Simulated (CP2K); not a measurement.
## NiMoIrPdW in CP2K: the effect of functional

NiMoIrPdW:

```xyz
5
Lattice="2.7662 0.0000 0.0000 -1.3831 2.3956 0.0000 0.0000 0.0000 11.0229" Properties=species:S:1:pos:R:3 pbc="T T T"
Ni    0.0000    1.5971    6.5820
Mo    0.0000    0.0000    4.5276
Pd    1.3831    0.7985    8.7654
Ir    1.3831    0.7985    2.2002
W     0.0000    1.5971   10.9936
```

The cell was built by a generator and needn't be a form met in nature.

Alike in all runs:

| Item | Value |
| --- | --- |
| Program | CP2K 2026.2 |
| Task | band structure |
| Potentials or basis | GTH_POTENTIALS Ni GTH-PBE-q18, Pd GTH-PBE-q18, Ir GTH-PBE-q17, W GTH-PBE-q14; POTENTIAL_UZH Mo GTH-PBE-q14; TZVP-MOLOPT-SR-GTH, TZVP-MOLOPT-PBE-GTH basis |
| Density cutoff | 13606 eV |
| k mesh | 11 × 11 × 3 |
| Occupations | fermi-dirac, width 0.05 eV |
| Spin | collinear spin, ferromagnetic start |
| Starting moments | [1.0, 1.0, 0.0, 0.6, 0.0] μB |

```tsv
functional	pressure (GPa)
LDA	?
PBEsol	-8.7
RPBE	3.5
vdW-DF-cx	-7.4
```

Q: What does the run with functional LDA give?

A: Pressure -13.4 GPa.

Caveats: the potentials were made for another functional, which shifts forces and pressure; the basis of atomic orbitals isn't converged, which shifts pressures, moduli and gaps.

Runs at the PBE level aren't shown here.

Wall time of the runs with 5 atoms in the input: vdW-DF-cx band structure, 14 min; LDA band structure, 14 min; PBEsol band structure, 18 min; RPBE band structure, 24 min. They ran on 6 threads of Intel Xeon 6975P-C (Granite Rapids) or Intel Xeon Platinum 8488C (Sapphire Rapids). Each time covers all that its run computed. The hosts were shared with other jobs, which can slow a run.
